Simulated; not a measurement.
# C3H4F2 (SMILES F/C=C\CF): wB97M-V/6-31G(d) (spherical functions)

What is the electronic atomisation energy of C3H4F2 at wB97M-V/6-31G* (spherical functions)? 

The calculation is run with an electronic-structure code.

47 further runs of the same task are left out: 47 set aside as unsound or not needed.

## (1) The system as given

C3H4F2 has 9 atoms, charge 0, and is taken as a singlet. SMILES: `F/C=C\CF`. Geometry: relaxed at PBE0-D4/def2-TZVP. This is one conformer, not always the lowest.

Bond lengths: F1–C2 1.336 Å, C2–C3 1.320 Å, C3–C4 1.485 Å, C4–F5 1.387 Å, C2–H6 1.084 Å, C3–H7 1.084 Å, C4–H8 1.095 Å, C4–H9 1.091 Å. Some angles: F1–C2–C3 122.6°, C2–C3–C4 124.9°, C3–C4–F5 109.9°, F1–C2–H6 112.2°, C3–C2–H6 125.2°, C2–C3–H7 117.2°, C4–C3–H7 117.9°, C3–C4–H8 111.0°, C3–C4–H9 111.5°, F5–C4–H8 107.0°.

## (2) A single-point energy at wB97M-V/6-31G(d) (spherical functions)

File job.yaml:

```yaml
crystal:
  periodic: [false, false, false]
  atoms:
    - {symbol: F, position_ang: [-1.771300, 0.696200, -0.764200]}
    - {symbol: C, position_ang: [-0.756800, -0.083800, -1.148800]}
    - {symbol: C, position_ang: [0.269900, -0.355400, -0.364300]}
    - {symbol: C, position_ang: [0.439500, 0.155200, 1.019400]}
    - {symbol: F, position_ang: [1.656600, 0.811400, 1.133700]}
    - {symbol: H, position_ang: [-0.888900, -0.458700, -2.156900]}
    - {symbol: H, position_ang: [1.042400, -1.001300, -0.765600]}
    - {symbol: H, position_ang: [0.449800, -0.666700, 1.742700]}
    - {symbol: H, position_ang: [-0.352600, 0.856800, 1.286900]}
basis:
  gaussian: {orbitals: 6-31G_st_-spherical.json}
hamiltonian: {xc: {name: wB97M-V}}
accuracy: high
output: {orbitals: {seedname: orbitals}}
```

The basis set 6-31G* is read from a file made from the Basis Set Exchange's data (not shown).

Launch:

```console
dft run job.yaml --threads 1 --pin off --max-ram 3480MiB --events-out events.jsonl --progress --plain --runs-dir runs
```

The program printed:

```text
Warning: RAYON_NUM_THREADS=1 ignored (pool sized by the plan → 1); use --threads N
Functional definition: wB97M-V
  name "wB97M-V"
  parameter omega = 0.3/bohr
  parameter cx = 0.15
  parameter cx01 = 1.007
  parameter cx10 = 0.259
  parameter css00 = 0.443
  parameter css04 = -1.437
  parameter css10 = -4.535
  parameter css20 = -3.390
  parameter css43 = 4.278
  parameter cos00 = 1.000
  parameter cos10 = 1.358
  parameter cos20 = 2.924
  parameter cos21 = -8.812
  parameter cos60 = -1.390
  parameter cos61 = 9.142
  parameter b = 6.0
  parameter c = 0.01
  gx(w, u) = 1 - cx + cx01*u + cx10*w
  gss(w, u) = css00 + css04*u^4 + css10*w + css20*w^2 + css43*w^4*u^3
  gos(w, u) = cos00 + cos10*w + (cos20 + cos21*u)*w^2 + (cos60 + cos61*u)*w^6
  exchange = spin_sum(e_x_unif_sr(omega)*gx(b97_w, b97_u_x)) + cx*exact_x_sr(omega) + exact_x_lr(omega)
  correlation = spin_sum(e_c_pw_mod_same_spin*gss(b97_w, b97_u_same))
      + integral(e_c_pw_mod_opposite_spin*gos(b97_w_opposite, b97_u_opposite)) + vv10(b, c)
1845 factors; integrals over basis functions are off by at most 3.1e-9 eV
318 factors; integrals over basis functions are off by at most 1.5e-9 eV
mean field evaluation 1: about -8603.5669 eV, gradient 3.1e1 eV
mean field evaluation 2: about -8604.4330 eV, gradient 2.5e1 eV
mean field evaluation 4: about -8605.4541 eV, gradient 1.0e0 eV
mean field evaluation 8: about -8605.6178 eV, gradient 9.7e-2 eV
mean field evaluation 16: about -8605.6178 eV, gradient 7.2e-5 eV
mean field -8605.61779931 eV, -316.2506210275 hartree, gradient 8.3e-8 eV, S^2 0.000000; 0 other end points of the search recorded, 0 dependent functions left out
reference -8605.61780197 eV, -316.2506211251 hartree; 20, 20 occupied and 58, 58 virtual orbitals, 1845 factors
Total energy: -8605.61780197 eV, -316.2506211251 hartree
```

It took 62 s on 1 thread of Arm Neoverse V2, shared host; peak memory 0.49 GiB.

## (3) The C atom at the same level

File in.yaml:

```yaml
crystal:
  periodic: [false, false, false]
  atoms:
    - symbol: C
      position_ang: [0.000000, 0.000000, 0.000000]
basis:
  gaussian:
    orbitals: 6-31G_st_-spherical.json
hamiltonian:
  xc: {name: wB97M-V}
magnetization:
  spin_polarized: true
  initial_magnetization: 2
accuracy: high
```

The basis set 6-31G* is read from a file made from the Basis Set Exchange's data (not shown).

Run the same way, it converges to -37.83053 Eh (log not shown).

## (4) The F atom

File job.yaml:

```yaml
crystal:
  periodic: [false, false, false]
  atoms:
    - {symbol: F, position_ang: [0.000000, 0.000000, 0.000000]}
basis:
  gaussian:
    orbitals: 6-31G_st_-spherical.json
magnetization:
  spin_polarized: true
  initial_magnetization: 1
hamiltonian:
  xc: {name: wB97M-V}
accuracy: high
```

The basis set 6-31G* is read from a file made from the Basis Set Exchange's data (not shown).

Run the same way, it converges to -99.69042 Eh (log not shown).

## (5) The H atom at the same level

File input.yaml:

```yaml
crystal:
  periodic: [false, false, false]
  atoms:
    - {symbol: H, position_ang: [0.000000, 0.000000, 0.000000]}
basis:
  gaussian:
    orbitals: "6-31G*"
magnetization:
  spin_polarized: true
  initial_magnetization: 1
hamiltonian:
  xc: {name: wB97M-V}
accuracy: high
```

Run the same way, it converges to -0.49108 Eh (log not shown).

## (6) Outcome

At wB97M-V/6-31G* (spherical functions):

| quantity | value |
| --- | --- |
| molecule: total energy | -316.25062 Eh |
| molecule: HOMO energy | -9.76 eV |
| molecule: LUMO energy | 2.73 eV |
| molecule: HOMO–LUMO gap | 12.49 eV |
| C atom: total energy | -37.83053 Eh |
| C atom: ⟨S²⟩ | 2.001 |
| F atom: total energy | -99.69042 Eh |
| F atom: ⟨S²⟩ | 0.751 |
| H atom: total energy | -0.49108 Eh |
| H atom: ⟨S²⟩ | 0.750 |
| electronic atomisation energy | 38.473 eV |

Taking the molecule apart into free atoms costs 38.47 eV (3712 kJ/mol), before zero-point energy and without spin-orbit coupling.
